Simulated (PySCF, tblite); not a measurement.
**C2H9NSeSi: geometry, infrared bands and NMR shifts**

Aim: predict the infrared bands and NMR shifts of C2H9NSeSi (`NCC[SiH2][SeH]`).

Programs: tblite 0.8.0 and PySCF 2.14.0, with density-fitted response routines of our own. Each step states its level of theory. These are calculated values for one molecule in the gas phase, unless marked as measured. Atoms count from 0, in the outputs and in this text.

### 1 The molecule as given

14 atoms, charge 0, multiplicity 1; geometry from: force field or distance geometry start.

Bonds of the start (Å): N0–C1 1.47, C1–C2 1.54, C2–Si3 1.87, Si3–Se4 2.28, N0–H5 1.06, N0–H6 1.04, C1–H7 1.10, C1–H8 1.10, C2–H9 1.11, C2–H10 1.10, Si3–H11 1.46, Si3–H12 1.49, Se4–H13 1.55.

### 2 Geometry optimisation with GFN2-xTB

What the job is given:

```
{"job": {"kind": "relax", "xc": "GFN2-xTB", "basis": "xTB"}, "charge": 0, "multiplicity": 1}
N     -1.707300    -0.725700     0.868500
C     -1.230600    -0.385600    -0.475400
C      0.313000    -0.404400    -0.500600
Si     1.039100     0.975300     0.540200
Se     3.312000     0.899600     0.396900
H     -2.763000    -0.637700     0.853200
H     -1.502300    -1.727000     1.051100
H     -1.606900    -1.125700    -1.196500
H     -1.596000     0.610900    -0.761300
H      0.638900    -0.251700    -1.546100
H      0.685800    -1.382200    -0.151300
H      0.550100     2.266600     0.070500
H      0.637200     0.781900     1.962000
H      3.229300     1.105300    -1.133300
```

Started as:

```sh
OMP_NUM_THREADS=1 python probes_run.py task.json out
```

This one command runs all jobs of the session in turn.

Standard output:

```text
step      E/eV     max force
  0    -454.25224    1.485
  1    -454.37045    0.960
  2    -454.42751    0.633
  3    -454.44256    0.365
  4    -454.45191    0.285
  5    -454.45899    0.286
  6    -454.46896    0.270
  7    -454.47454    0.193
  8    -454.47785    0.138
  9    -454.47981    0.116
 10    -454.48162    0.144
 11    -454.48320    0.128
 12    -454.48455    0.119
 13    -454.48609    0.111
 14    -454.48802    0.164
 15    -454.48984    0.159
 16    -454.49105    0.085
 17    -454.49185    0.083
 18    -454.49263    0.093
 19    -454.49349    0.094
 20    -454.49425    0.074
 21    -454.49492    0.064
 22    -454.49576    0.098
 23    -454.49706    0.131
 24    -454.49877    0.138
 25    -454.50050    0.118
 26    -454.50195    0.096
 27    -454.50340    0.105
 28    -454.50536    0.159
 29    -454.50769    0.145
 30    -454.50945    0.109
 31    -454.51066    0.075
 32    -454.51181    0.107
 33    -454.51280    0.121
 34    -454.51360    0.079
 35    -454.51425    0.064
 36    -454.51494    0.078
 37    -454.51586    0.132
 38    -454.51699    0.136
 39    -454.51811    0.080
 40    -454.51884    0.060
 41    -454.51935    0.071
 42    -454.51986    0.088
 43    -454.52036    0.064
 44    -454.52077    0.051
 45    -454.52119    0.059
 46    -454.52169    0.064
 47    -454.52223    0.058
 48    -454.52266    0.050
 49    -454.52301    0.051
 50    -454.52339    0.065
 51    -454.52381    0.073
 52    -454.52414    0.047
 53    -454.52433    0.040
 54    -454.52447    0.038
 55    -454.52466    0.050
 56    -454.52490    0.059
 57    -454.52512    0.048
 58    -454.52526    0.031
 59    -454.52537    0.031
 60    -454.52551    0.038
 61    -454.52573    0.051
 62    -454.52601    0.053
 63    -454.52626    0.040
 64    -454.52646    0.037
 65    -454.52668    0.042
 66    -454.52700    0.063
 67    -454.52744    0.087
 68    -454.52799    0.091
 69    -454.52859    0.072
 70    -454.52916    0.054
 71    -454.52971    0.072
 72    -454.53032    0.110
 73    -454.53107    0.123
 74    -454.53188    0.093
 75    -454.53293    0.105
 76    -454.53361    0.061
 77    -454.53404    0.040
 78    -454.53426    0.036
 79    -454.53443    0.035
 80    -454.53468    0.051
 81    -454.53501    0.062
 82    -454.53541    0.045
 83    -454.53569    0.040
 84    -454.53583    0.041
 85    -454.53615    0.043
 86    -454.53653    0.052
 87    -454.53695    0.063
 88    -454.53732    0.065
 89    -454.53773    0.056
 90    -454.53817    0.062
 91    -454.53852    0.042
 92    -454.53871    0.028
 93    -454.53878    0.017
 94    -454.53881    0.014
 95    -454.53886    0.020
 96    -454.53892    0.025
 97    -454.53901    0.028
 98    -454.53909    0.022
 99    -454.53915    0.013
100    -454.53917    0.013
101    -454.53918    0.010
102    -454.53919    0.007
```

Along the way: (not every step is listed)

| step | energy from step 0 (eV) | largest force (eV/Å) |
| --- | --- | --- |
| 0 | 0.0000 | 1.4851 |
| 1 | -0.1182 | 0.9603 |
| 2 | -0.1753 | 0.6332 |
| 3 | -0.1903 | 0.3651 |
| 4 | -0.1997 | 0.2849 |
| 5 | -0.2067 | 0.2860 |
| 6 | -0.2167 | 0.2701 |
| 7 | -0.2223 | 0.1928 |
| 8 | -0.2256 | 0.1381 |
| 16 | -0.2388 | 0.0849 |
| 24 | -0.2465 | 0.1384 |
| 32 | -0.2596 | 0.1074 |
| 40 | -0.2666 | 0.0603 |
| 48 | -0.2704 | 0.0501 |
| 56 | -0.2727 | 0.0586 |
| 64 | -0.2742 | 0.0371 |
| 72 | -0.2781 | 0.1097 |
| 80 | -0.2824 | 0.0510 |
| 88 | -0.2851 | 0.0647 |
| 96 | -0.2867 | 0.0254 |
| 97 | -0.2868 | 0.0282 |
| 98 | -0.2869 | 0.0220 |
| 99 | -0.2869 | 0.0129 |
| 100 | -0.2869 | 0.0125 |
| 101 | -0.2869 | 0.0104 |
| 102 | -0.2870 | 0.0072 |

Close pairs (by a distance rule), those that changed most:

| bond | before (Å) | after (Å) | change (Å) |
| --- | --- | --- | --- |
| Se4–H13 | 1.546 | 1.432 | -0.114 |
| N0–H5 | 1.059 | 1.014 | -0.045 |
| Si3–Se4 | 2.279 | 2.316 | +0.038 |
| Si3–H12 | 1.490 | 1.458 | -0.032 |
| C2–Si3 | 1.875 | 1.902 | +0.028 |
| C1–C2 | 1.544 | 1.518 | -0.026 |
| N0–H6 | 1.038 | 1.014 | -0.024 |
| C2–H9 | 1.106 | 1.089 | -0.017 |

The next job starts from the end point, and lists it.

### 3 Vibrational analysis with GFN2-xTB

What the job is given:

```
{"job": {"kind": "ir", "xc": "GFN2-xTB", "basis": "xTB"}, "charge": 0, "multiplicity": 1}
N     -1.563609    -0.348598     0.787090
C     -1.181885    -0.481680    -0.610653
C      0.335288    -0.449519    -0.649790
Si     0.839702     0.804083     0.689378
Se     3.062466     1.322691     0.294913
H     -2.557019    -0.173343     0.891288
H     -1.344800    -1.201455     1.289896
H     -1.585453    -1.385011    -1.093939
H     -1.576615     0.387930    -1.140752
H      0.694023    -0.185188    -1.643516
H      0.740830    -1.433357    -0.412042
H      0.108770     2.061795     0.573182
H      0.874571     0.266139     2.043820
H      3.153051     0.815041    -1.041042
```

Standard output:

```text
mode    cm-1     km/mol
  1      28.3     19.20
  2      64.5      9.53
  3      94.0     18.56
  4     122.4      7.61
  5     189.2      0.61
  6     323.9    130.79
  7     351.3     19.32
  8     440.2     41.42
  9     475.9     14.67
 10     560.5     35.59
 11     623.2     35.03
 12     702.5     52.11
 13     735.9    191.02
 14     746.2    344.15
 15     783.4     75.87
 16     908.5     59.24
 17     972.1     25.85
 18    1015.2     41.22
 19    1042.7     11.70
 20    1129.8     12.61
 21    1203.1     64.08
 22    1245.6      8.14
 23    1282.7      3.52
 24    1353.1     16.49
 25    1472.1      1.99
 26    1499.5      0.48
 27    1558.4     41.51
 28    2099.0    356.99
 29    2277.0    231.45
 30    2290.2    248.65
 31    2850.7    114.73
 32    2973.0      4.96
 33    2985.4     66.64
 34    2999.0     33.16
 35    3395.3      3.51
 36    3422.7      5.15
```

Which atoms move in the most intense modes:

| cm⁻¹ | km/mol | atoms |
| --- | --- | --- |
| 324 | 130.8 | Si3 51 %, Se4 21 %, H5 10 % |
| 736 | 191.0 | H12 32 %, H11 21 %, Si3 19 % |
| 746 | 344.1 | H12 52 %, H11 27 % |
| 783 | 75.9 | C2 35 %, H9 31 % |
| 2099 | 357.0 | H13 98 % |
| 2277 | 231.4 | H11 97 % |
| 2290 | 248.7 | H12 96 % |
| 2851 | 114.7 | H7 92 % |

### 4 Shielding tensors: PBE0/pcSseg-1

Same as in step 3 but for these lines:

```diff
@@ -1,2 +1,2 @@
-{"job": {"kind": "ir", "xc": "GFN2-xTB", "basis": "xTB"}, "charge": 0, "multiplicity": 1}
+{"job": {"kind": "nmr", "xc": "PBE0", "basis": "pcSseg-1"}, "charge": 0, "multiplicity": 1}
 N     -1.563609    -0.348598     0.787090
```

With the program's defaults for keys left out, this is: GIAO PBE0/pcSseg-1 NMR shielding, non-relativistic, gas phase.

Standard output:

```text
coarse grid: 51472 points
cycle   1  E = -2826.5504637524  dE = -6.935e-01  |g| = 7.334e-01  |ddm| = 3.354e+00
cycle   2  E = -2826.5507238161  dE = -2.601e-04  |g| = 5.117e-01  |ddm| = 7.414e-01
cycle   3  E = -2826.5895733474  dE = -3.885e-02  |g| = 1.632e-01  |ddm| = 4.910e-01
cycle   4  E = -2826.5955076331  dE = -5.934e-03  |g| = 2.648e-02  |ddm| = 1.601e-01
cycle   5  E = -2826.5956379022  dE = -1.303e-04  |g| = 6.716e-03  |ddm| = 2.956e-02
cycle   6  E = -2826.5956484986  dE = -1.060e-05  |g| = 1.391e-03  |ddm| = 6.663e-03
cycle   7  E = -2826.5956488804  dE = -3.819e-07  |g| = 4.405e-04  |ddm| = 1.647e-03
final grid: 106760 points
cycle   8  E = -2826.5956360932  dE = -4.778e-08  |g| = 5.099e-04  |ddm| = 1.883e-03
cycle   9  E = -2826.5956360557  dE =  3.751e-08  |g| = 6.570e-04  |ddm| = 1.157e-03
cycle  10  E = -2826.5956361609  dE = -1.052e-07  |g| = 4.797e-05  |ddm| = 6.345e-04
cycle  11  E = -2826.5956361615  dE = -5.639e-10  |g| = 5.226e-06  |ddm| = 4.938e-05
converged SCF energy = -2826.5956361615

GIAO shielding tensors (ppm)
atom      isotropic    diamagn.    paramagn.     s11        s22        s33       span
  0 N      213.864     316.385    -102.520    189.017    217.344    235.232     46.215
  1 C      145.192     245.444    -100.252    128.615    144.941    162.019     33.404
  2 C      161.350     253.160     -91.810    123.485    164.959    195.606     72.121
  3 Si     396.291     876.762    -480.471    372.666    396.035    420.173     47.508
  4 Se    2254.030    3000.915    -746.886   1983.026   2194.050   2585.013    601.988
  5 H       30.305      30.218       0.087     23.211     26.472     41.232     18.021
  6 H       31.070      31.813      -0.743     25.339     29.130     38.741     13.402
  7 H       28.318      29.292      -0.975     22.852     26.983     35.118     12.266
  8 H       28.991      30.473      -1.481     24.750     28.014     34.210      9.460
  9 H       30.604      31.987      -1.383     25.424     30.541     35.847     10.423
 10 H       29.950      31.861      -1.911     26.004     29.786     34.059      8.055
 11 H       26.615      28.248      -1.633     21.015     26.720     32.110     11.095
 12 H       26.485      28.341      -1.856     21.119     26.862     31.473     10.355
 13 H       32.133      31.126       1.008     21.686     27.810     46.903     25.217
```

Run time: 37 s. Hardware: 1 thread of Arm Neoverse N1, shared host; peak memory 0.81 GiB.

Shifts follow as δ = σ(reference) − σ, with reference shieldings (ppm) from runs at the same level and on the same kind of geometry: 1H TMS 31.72, 13C TMS 186.9, 29Si TMS 349.2, 15N NH3 267.7, 77Se Me2Se 1758. The references are single molecules in the gas phase, so shifts against H2O, NH3, PH3, H3PO4 or CFCl3 are not on the usual liquid scales and can be off by tens of ppm. Atoms listed in one row are averaged.

| atoms | environment | σ (ppm) | δ (ppm) |
| --- | --- | --- | --- |
| C1 | sp3 CH2 bonded to N | 145.2 | 41.7 |
| C2 | sp3 CH2 bonded to Si | 161.3 | 25.6 |
| H11, H12 | hydrogen on a silicon bonded to C, Se | 26.55 | 5.17 |
| H7, H8 | hydrogen on an sp3 CH2 bonded to N | 28.65 | 3.06 |
| H9, H10 | hydrogen on an sp3 CH2 bonded to Si | 30.28 | 1.44 |
| H5, H6 | hydrogen on an amine nitrogen | 30.69 | 1.03 |
| H13 | hydrogen on a selenium bonded to Si | 32.13 | -0.42 |
| N0 | amine nitrogen | 213.9 | 53.9 |
| Si3 | silicon bonded to C, Se, 2 H | 396.3 | -47.1 |
| Se4 | selenium bonded to Si, H | 2254 | -496 |

Charges from the same density, by scheme (e):

| atoms | Mulliken | IAO | Hirshfeld | ESP fit |
| --- | --- | --- | --- | --- |
| N0 | -0.48 | -0.55 | -0.19 | -0.82 |
| C1 | -0.08 | -0.14 | -0.02 | 0.48 |
| C2 | -0.55 | -0.54 | -0.16 | -0.70 |
| Si3 | 0.70 | 0.66 | 0.28 | 0.41 |
| Se4 | -0.48 | -0.29 | -0.16 | -0.38 |

Mayer bond orders: N0–C1 0.99, C1–C2 1.02, C2–Si3 0.90, Si3–Se4 0.88.

### 5 Results

```
                                                              quantity                              value
                             strongest single infrared mode (GFN2-xTB)              2099 cm⁻¹, 357 km/mol
                                          zero-point energy (GFN2-xTB)                      66.1 kcal/mol
                                13C shifts against TMS (PBE0/pcSseg-1)                     41.7, 25.6 ppm
1H shifts against TMS (PBE0/pcSseg-1, means over atoms taken as alike)  5.17, 3.06, 1.44, 1.03, -0.42 ppm
                                15N shifts against NH3 (PBE0/pcSseg-1)                           53.9 ppm
                               29Si shifts against TMS (PBE0/pcSseg-1)                          -47.1 ppm
                             77Se shifts against Me2Se (PBE0/pcSseg-1)                           -496 ppm
```

What this shows: The optimisation took 102 steps and gained 0.287 eV; among the close pairs (by a distance rule), Se4–H13 changed most, from 1.546 to 1.432 Å. No mode is imaginary among the 36: a minimum at this level. The strongest single mode, at 2099 cm⁻¹, moves mainly H13. GFN2-xTB is a fitted tight-binding method: band positions and strengths are rough. Its intensities can rank the bands wrongly. C1 (sp3 CH2 bonded to N) lies farthest downfield among carbon, at 41.7 ppm; deshielded by the electronegative neighbour. At PBE0/pcSseg-1: Shielding is most anisotropic at Se4 (span 602 ppm, paramagnetic term -747 ppm). Spin-orbit coupling is left out, which matters for shieldings and couplings at and beside the heavy atoms.
